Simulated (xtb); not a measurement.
# CH2BNO (SMILES B1N=CO1), step by step

Aim: a structure relaxation (GFN1-xTB), then the harmonic vibrations of CH2BNO. 

The calculation is run with xtb 6.7.1.

8 further runs of the same task are left out: 1 that didn't finish, 7 set aside as unsound or not needed.

**1. Starting point**

The species is CH2BNO (6 atoms), meant as a singlet with charge 0. As SMILES, `B1N=CO1`. The shape comes from a force field and isn't a relaxed structure. The run starts from this shape.

Bond lengths: B1–N2 1.522 Å, N2–C3 1.309 Å, B1–O4 1.378 Å, C3–O4 1.495 Å, B1–H5 1.199 Å, C3–H6 1.064 Å. Angles: B1–N2–C3 90.5°, N2–B1–O4 88.3°, N2–C3–O4 92.1°, B1–O4–C3 89.0°, N2–B1–H5 133.0°, O4–B1–H5 138.6°, N2–C3–H6 134.3°, O4–C3–H6 133.2°.

**2. A structure relaxation at GFN1-xTB (ALPB ethylacetate, reference state reference) (run 1)**

Input file .CHRG:

```
0
```

Input file .UHF:

```
0
```

Input file struc.tmol:

```
$coord
      1.129678277301      1.018751353786     -1.122308345415  b
     -1.143095332786      1.323753150300      0.612838182216  n
     -1.124953961990     -1.102277248494      1.096986015345  c
      1.156701360883     -1.513859598438     -0.516273177248  o
      2.232522443633      2.449840947965     -2.488202388295  h
     -2.171295317195     -2.297151077095      2.329654366439  h
$end
```

The run is started by

```sh
xtb struc.tmol --cma --norestart -o vtight --gfn 1 --alpb ethylacetate reference > out.txt 2> xtb.err
```

The program printed:

```text
* xtb version 6.7.1
   ID    Z sym.   atoms
    1    5 b      1
    2    7 n      2
    3    6 c      3
    4    8 o      4
    5    1 h      5, 6

           -------------------------------------------------
          |                Calculation Setup                |
           -------------------------------------------------

          program call               : xtb struc.tmol --cma --norestart -o vtight --gfn 1 --alpb ethylacetate reference
          coordinate file            : struc.tmol
          omp threads                :                     1

molecular fragmentation (1/2 indicates fragments):
111122
# atoms in fragment 1/2:     4     2
 fragment masses (1/2) :       52.83        2.02
CMA distance (Bohr)    :   0.249
constraining FC (au)   :  0.0500

           -------------------------------------------------
          |                 G F N 1 - x T B                 |
           -------------------------------------------------

      * Hamiltonian:
        H0-scaling (s, p, d)           1.850000    2.250000    2.000000
        zeta-weighting                 0.000000
      * Dispersion:
        s8                             2.400000
        a1                             0.630000
        a2                             5.000000
        s9                             0.000000
      * Repulsion:
        kExp                           1.500000
        rExp                           1.000000
      * Coulomb:
        alpha                          2.000000
        third order                    atomic
        anisotropic                    false
      * Halogen bond correction:
        rad-scale                      1.300000
        damping                        0.440000

      * Solvation model:               ALPB
        Solvent                        ethylacetate
        Parameter file                 internal GFN1-xTB/ALPB
        Dielectric constant                6.0200E+00
        Reference state                gsolv=reference [X=1]
        Free energy shift                  3.9103E-03 Eh       2.4538E+00 kcal/mol
        Temperature                        2.9815E+02 K
        Density                            8.8300E-01 kg/L
        Solvent mass                       7.2106E+01 g/mol
        Interaction kernel             P16
        Born radius scaling (c1)           1.6341E+00
        Born radii integrator          GBOBC
        Born offset                        0.0000E+00 a0       0.0000E+00 AA
        H-bond correction              true
        Ion screening                  false
        Surface tension                    1.0000E-05 Eh       1.5569E+01 dyn/cm
        Grid points                               230 per atom

          ...................................................
          :                      SETUP                      :
          :.................................................:
          :  # basis functions                  20          :
          :  # atomic orbitals                  20          :
          :  # shells                           12          :
          :  # electrons                        20          :
          :  # halogen bonds                     0          :
          :  max. iterations                   250          :
          :  Hamiltonian                  GFN1-xTB          :
          :  restarted?                      false          :
          :  GBSA solvation                   true          :
          :  PC potential                    false          :
          :  electronic temp.          300.0000000     K    :
          :  accuracy                    1.0000000          :
          :  -> integral cutoff          0.2500000E+02      :
          :  -> integral neglect         0.1000000E-07      :
          :  -> SCF convergence          0.1000000E-05 Eh   :
          :  -> wf. convergence          0.2000000E-04 e    :
          :  Broyden damping             0.4000000          :
          :  net charge                          0          :
          :  unpaired electrons                  0          :
          ...................................................

 iter      E             dE          RMSdq      gap      omega  full diag
   1    -12.3898030 -0.123898E+02  0.908E+00    3.35       0.0  T
   2    -12.4945719 -0.104769E+00  0.515E+00    1.99       1.0  T
   3    -12.4967821 -0.221016E-02  0.293E+00    2.52       1.0  T
[... 7 lines of this table left out ...]
  11    -12.5122242 -0.654055E-11  0.380E-07    2.21  100000.0  T

   *** convergence criteria satisfied after 11 iterations ***

         #    Occupation            Energy/Eh            Energy/eV
      -------------------------------------------------------------
         1        2.0000           -0.7980099             -21.7150
       ...           ...                  ...                  ...
         4        2.0000           -0.6027086             -16.4005
         5        2.0000           -0.5839066             -15.8889
         6        2.0000           -0.5788484             -15.7513
[... 8 lines of this table left out ...]
        15                         -0.0820545              -2.2328
       ...                                ...                  ...
        20                          0.7669493              20.8698
      -------------------------------------------------------------
                  HL-Gap            0.0811934 Eh            2.2094 eV
             Fermi-level           -0.3676047 Eh          -10.0030 eV

[... 12 lines left out ...]
         :: total energy             -12.419244986489 Eh    ::
[... 44 lines left out ...]
          :   energy convergence         0.1000000E-06 Eh   :
          :   grad. convergence          0.2000000E-03 Eh/α :
[... 26 lines left out ...]
 * total energy  :   -12.4192450 Eh     change       -0.1243450E-13 Eh
[... 18 lines left out ...]
 * total energy  :   -12.4373912 Eh     change       -0.1814620E-01 Eh
[... 18 lines left out ...]
 * total energy  :   -12.4403777 Eh     change       -0.2986480E-02 Eh
[... 18 lines left out ...]
 * total energy  :   -12.4407243 Eh     change       -0.3466273E-03 Eh
[... 18 lines left out ...]
 * total energy  :   -12.4411703 Eh     change       -0.4459805E-03 Eh
[... 18 lines left out ...]
 * total energy  :   -12.4412512 Eh     change       -0.8094449E-04 Eh
[... 18 lines left out ...]
 * total energy  :   -12.4412923 Eh     change       -0.4107556E-04 Eh
[... 18 lines left out ...]
 * total energy  :   -12.4413160 Eh     change       -0.2366782E-04 Eh
[... 18 lines left out ...]
 * total energy  :   -12.4413635 Eh     change       -0.4751918E-04 Eh
[... 18 lines left out ...]
 * total energy  :   -12.4414243 Eh     change       -0.6087166E-04 Eh
[... 18 lines left out ...]
 * total energy  :   -12.4414792 Eh     change       -0.5485355E-04 Eh
[... 18 lines left out ...]
 * total energy  :   -12.4416023 Eh     change       -0.1231412E-03 Eh
[... 18 lines left out ...]
 * total energy  :   -12.4417935 Eh     change       -0.1911714E-03 Eh
[... 16 lines left out ...]
 * total energy  :   -12.4419742 Eh     change       -0.1807112E-03 Eh
[... 18 lines left out ...]
 * total energy  :   -12.4420958 Eh     change       -0.1215981E-03 Eh
[... 18 lines left out ...]
 * total energy  :   -12.4421453 Eh     change       -0.4943138E-04 Eh
[... 18 lines left out ...]
 * total energy  :   -12.4421575 Eh     change       -0.1225591E-04 Eh
[... 17 lines left out ...]
 * total energy  :   -12.4421599 Eh     change       -0.2341101E-05 Eh
[... 17 lines left out ...]
 * total energy  :   -12.4421607 Eh     change       -0.8772722E-06 Eh
[... 17 lines left out ...]
 * total energy  :   -12.4421617 Eh     change       -0.9357816E-06 Eh
[... 27 lines left out ...]
 * total energy  :   -12.4421617 Eh     change       -0.5513180E-07 Eh
[... 4 lines left out ...]
   *** GEOMETRY OPTIMIZATION CONVERGED AFTER 21 ITERATIONS ***
[... 2 lines left out ...]
 total energy gain   :        -0.0229167 Eh      -14.3805 kcal/mol
[... 15 lines left out ...]
 final structure:
[... 41 lines left out ...]
          |                Final Singlepoint                |
[... 19 lines left out ...]
          :  -> SCF convergence          0.1000000E-05 Eh   :
          :  -> wf. convergence          0.2000000E-04 e    :
[... 10 lines left out ...]
   *** convergence criteria satisfied after 3 iterations ***

         #    Occupation            Energy/Eh            Energy/eV
      -------------------------------------------------------------
         1        2.0000           -0.8067807             -21.9536
       ...           ...                  ...                  ...
         4        2.0000           -0.6076882             -16.5360
         5        2.0000           -0.5998127             -16.3217
         6        2.0000           -0.5759466             -15.6723
[... 8 lines of this table left out ...]
        15                          0.0498115               1.3554
       ...                                ...                  ...
        20                          0.6545796              17.8120
      -------------------------------------------------------------
                  HL-Gap            0.1283802 Eh            3.4934 eV
             Fermi-level           -0.3625192 Eh           -9.8646 eV

 SCC (total)                   0 d,  0 h,  0 min,  0.002 sec
 SCC setup                      ...        0 min,  0.000 sec (  3.904%)
 Dispersion                     ...        0 min,  0.000 sec (  1.270%)
 classical contributions        ...        0 min,  0.000 sec (  0.194%)
 integral evaluation            ...        0 min,  0.001 sec ( 31.109%)
 iterations                     ...        0 min,  0.000 sec (  9.857%)
 molecular gradient             ...        0 min,  0.001 sec ( 50.646%)
 printout                       ...        0 min,  0.000 sec (  2.694%)

         :::::::::::::::::::::::::::::::::::::::::::::::::::::
         ::                     SUMMARY                     ::
         :::::::::::::::::::::::::::::::::::::::::::::::::::::
         :: total energy             -12.442161720773 Eh    ::
         :: total w/o Gsasa/hb       -12.439323067710 Eh    ::
         :: gradient norm              0.000089429135 Eh/a0 ::
         :: HOMO-LUMO gap              3.493401741751 eV    ::
         ::.................................................::
         :: SCC energy               -12.545820960266 Eh    ::
         :: -> electrostatic           0.073895382482 Eh    ::
         :: -> Gsolv                  -0.007925473060 Eh    ::
         ::    -> Gelec               -0.005086819997 Eh    ::
         ::    -> Gsasa               -0.006554524064 Eh    ::
         ::    -> Ghb                 -0.000194445167 Eh    ::
         ::    -> Gshift               0.003910316168 Eh    ::
         :: repulsion energy           0.104818774169 Eh    ::
         :: dispersion energy         -0.001159534676 Eh    ::
         :: halogen bond corr.         0.000000000000 Eh    ::
         :: add. restraining           0.000000000000 Eh    ::
         :: total charge               0.000000000000 e     ::
         :::::::::::::::::::::::::::::::::::::::::::::::::::::

           -------------------------------------------------
          |                Property Printout                |
           -------------------------------------------------

    * Orbital Energies and Occupations

         #    Occupation            Energy/Eh            Energy/eV
      -------------------------------------------------------------
         1        2.0000           -0.8067807             -21.9536
         2        2.0000           -0.7560935             -20.5744
         3        2.0000           -0.6620702             -18.0158
[... 16 lines of this table left out ...]
        20                          0.6545796              17.8120
      -------------------------------------------------------------
                  HL-Gap            0.1283802 Eh            3.4934 eV
             Fermi-level           -0.3625192 Eh           -9.8646 eV

  Mulliken/CM5 charges         n(s)   n(p)   n(d)
     1b     0.52482  0.35968   0.936  1.539  0.000
     2n    -0.49655 -0.60712   1.600  3.896  0.000
     3c     0.42548  0.52193   1.019  2.555  0.000
     4o    -0.49699 -0.50507   1.721  4.776  0.000
     5h    -0.03067  0.08700   1.031  0.000  0.000
     6h     0.07392  0.14359   0.926  0.000  0.000

Wiberg/Mayer (AO) data.
largest (>0.10) Wiberg bond orders for each atom

 ---------------------------------------------------------------------------
     #   Z sym  total        # sym  WBO       # sym  WBO       # sym  WBO
 ---------------------------------------------------------------------------
     1   5 b    3.081 --     2 n    0.991     5 h    0.952     4 o    0.926
                             3 c    0.193
     2   7 n    2.916 --     3 c    1.711     1 b    0.991     4 o    0.175
     3   6 c    3.861 --     2 n    1.711     4 o    0.989     6 h    0.955
                             1 b    0.193
     4   8 o    2.116 --     3 c    0.989     1 b    0.926     2 n    0.175
     5   1 h    1.004 --     1 b    0.952
     6   1 h    1.005 --     3 c    0.955
 ---------------------------------------------------------------------------

Topologies differ in total number of bonds
Writing topology from bond orders to xtbtopo.mol

 dipole moment from electron density (au)
     X       Y       Z
  -0.0387  -0.3988   0.4611  total (Debye):    1.553

           -------------------------------------------------
          |                Geometry Summary                 |
           -------------------------------------------------

      molecular mass/u    :       54.8437536
   center of mass at/Å    :        0.0565330      -0.0899817      -0.1657864
  moments of inertia/u·Å² :        0.2633603E+02   0.3510056E+02   0.5957059E+02
rotational constants/cm⁻¹ :        0.6400976E+00   0.4802667E+00   0.2829858E+00

 * 6 selected distances

     #   Z          #   Z                                           value/Å
     1   5 b        2   7 n                                       1.4920748 (max)
     2   7 n        3   6 c                                       1.2863420
     1   5 b        4   8 o                                       1.4437063
     3   6 c        4   8 o                                       1.3831261
     1   5 b        5   1 h                                       1.1671044
     3   6 c        6   1 h                                       1.0815253 (min)

 * 6 distinct bonds (by element types)

   Z      Z             #   av. dist./Å        max./Å        min./Å
   1 H    5 B           1     1.1671044     1.1671044     1.1671044
   1 H    6 C           1     1.0815253     1.0815253     1.0815253
   5 B    7 N           1     1.4920748     1.4920748     1.4920748
   6 C    7 N           1     1.2863420     1.2863420     1.2863420
   5 B    8 O           1     1.4437063     1.4437063     1.4437063
   6 C    8 O           1     1.3831261     1.3831261     1.3831261

optimized geometry written to: xtbopt.tmol

           -------------------------------------------------
          | TOTAL ENERGY              -12.442161720773 Eh   |
          | GRADIENT NORM               0.000089429135 Eh/α |
          | HOMO-LUMO GAP               3.493401741751 eV   |
           -------------------------------------------------

------------------------------------------------------------------------
------------------------------------------------------------------------
 total:
 * wall-time:     0 d,  0 h,  0 min,  0.062 sec
 *  cpu-time:     0 d,  0 h,  0 min,  0.062 sec
 * ratio c/w:     1.000 speedup
 SCF:
 * wall-time:     0 d,  0 h,  0 min,  0.003 sec
 *  cpu-time:     0 d,  0 h,  0 min,  0.003 sec
 * ratio c/w:     1.000 speedup
 ANC optimizer:
 * wall-time:     0 d,  0 h,  0 min,  0.054 sec
 *  cpu-time:     0 d,  0 h,  0 min,  0.054 sec
 * ratio c/w:     1.000 speedup
```

Standard error:

```text
normal termination of xtb
```

It took 0.082 s on 1 thread of Intel Xeon Platinum 8375C at 2.90GHz (Ice Lake), shared host.

Step by step:

| step | energy from the first frame kept (eV) |
| --- | --- |
| 0 | 0.0000 |
| 1 | -0.4938 |
| 2 | -0.5751 |
| 3 | -0.5845 |
| 4 | -0.5966 |
| 5 | -0.5988 |
| 6 | -0.5999 |
| 7 | -0.6006 |
| 8 | -0.6019 |
| 9 | -0.6035 |
| 10 | -0.6050 |
| 11 | -0.6084 |
| 12 | -0.6136 |
| 13 | -0.6185 |
| 14 | -0.6218 |
| 15 | -0.6231 |
| 16 | -0.6235 |
| 17 | -0.6235 |
| 18 | -0.6236 |
| 19 | -0.6236 |
| 20 | -0.6236 |

After the run. Bond lengths: B1–N2 1.492 Å, N2–C3 1.286 Å, B1–O4 1.444 Å, C3–O4 1.383 Å, B1–H5 1.167 Å, C3–H6 1.082 Å. Angles: B1–N2–C3 79.3°, N2–B1–O4 93.0°, N2–C3–O4 105.7°, B1–O4–C3 78.0°, N2–B1–H5 136.6°, O4–B1–H5 127.2°, N2–C3–H6 133.0°, O4–C3–H6 121.1°.

**3. The harmonic vibrations at GFN1-xTB (ALPB ethylacetate, reference state reference) (run 2)**

Input file coord:

```
$coord
     -1.347903850173      0.935962452266     -0.205469921531  b
      1.403934229768      1.448437280003     -0.544637966378  n
      1.438648498678     -0.943124514278     -0.110794642687  c
     -1.020263134685     -1.761338131719     -0.451191009516  o
     -3.079686665303      1.995569684866      0.656169602254  h
      2.892188039217     -2.218047141518      0.551686644823  h
$end
```

The run is started by

```sh
xtb coord --alpb ethylacetate reference --gfn1 --hess --cma --norestart > coord.out 2> xtb.err
```

The program printed, shortened:

```text
* xtb version 6.7.1
[...]
[WARNING] Please study the warnings concerning your input carefully
-1- prog_main_parseArguments: The use of '--gfn1' is discouraged, please use '--gfn 1' next time
########################################################################
[...]
      * Solvation model:               ALPB
        Solvent                        ethylacetate
[...]
        Solvent mass                       7.2106E+01 g/mol
[...]
          :  # basis functions                  20          :
[...]
          :  # electrons                        20          :
[...]
          :  Hamiltonian                  GFN1-xTB          :
[...]
          :  net charge                          0          :
          :  unpaired electrons                  0          :
[...]
   *** convergence criteria satisfied after 11 iterations ***
[...]
         ::                     SUMMARY                     ::
         :::::::::::::::::::::::::::::::::::::::::::::::::::::
         :: total energy             -12.442156232524 Eh    ::
         :: total w/o Gsasa/hb       -12.439323063361 Eh    ::
         :: gradient norm              0.000138038988 Eh/a0 ::
         :: HOMO-LUMO gap              3.493412322134 eV    ::
         ::.................................................::
         :: SCC energy               -12.545813049006 Eh    ::
         :: -> electrostatic           0.073895498322 Eh    ::
         :: -> Gsolv                  -0.007920034527 Eh    ::
         ::    -> Gelec               -0.005086865365 Eh    ::
         ::    -> Gsasa               -0.006548970499 Eh    ::
         ::    -> Ghb                 -0.000194514832 Eh    ::
         ::    -> Gshift               0.003910316168 Eh    ::
         :: repulsion energy           0.104816351059 Eh    ::
         :: dispersion energy         -0.001159534578 Eh    ::
         :: halogen bond corr.         0.000000000000 Eh    ::
[...]
        10        2.0000           -0.4267092             -11.6113 (HOMO)
        11                         -0.2983287              -8.1179 (LUMO)
[...]
          | TOTAL ENERGY              -12.442156232254 Eh   |
          | TOTAL ENTHALPY            -12.403192842235 Eh   |
          | TOTAL FREE ENERGY         -12.433266554293 Eh   |
          | GRADIENT NORM               0.000138038633 Eh/α |
[...]
```

Standard error:

```text
normal termination of xtb
```

Wall time 0.12 s (1 thread of Intel Xeon Platinum 8375C at 2.90GHz (Ice Lake), shared host).

**4. Summary of results**

| quantity | value |
| --- | --- |
| run 1, GFN1-xTB: total energy at the end | -12.44216 Eh |
| run 1, GFN1-xTB: dipole moment | 1.55 D |
| run 1, GFN1-xTB: HOMO energy | -11.61 eV |
| run 1, GFN1-xTB: LUMO energy | -8.12 eV |
| run 1, GFN1-xTB: HOMO–LUMO gap | 3.49 eV |
| run 1, GFN1-xTB: dispersion energy | -3.04 kJ/mol |
| run 1, GFN1-xTB: solvent term in the energy | -20.8 kJ/mol |
| run 2, GFN1-xTB: lowest harmonic wavenumber | 255 cm⁻¹ |
| run 2, GFN1-xTB: highest harmonic wavenumber | 3117 cm⁻¹ |
| run 2, GFN1-xTB: zero-point energy | 89.9 kJ/mol |

The optimisation (run 1, GFN1-xTB) took 21 steps and changed the energy by -0.624 eV. All 12 modes (run 2, GFN1-xTB) are real, so the shape is a minimum at this level.
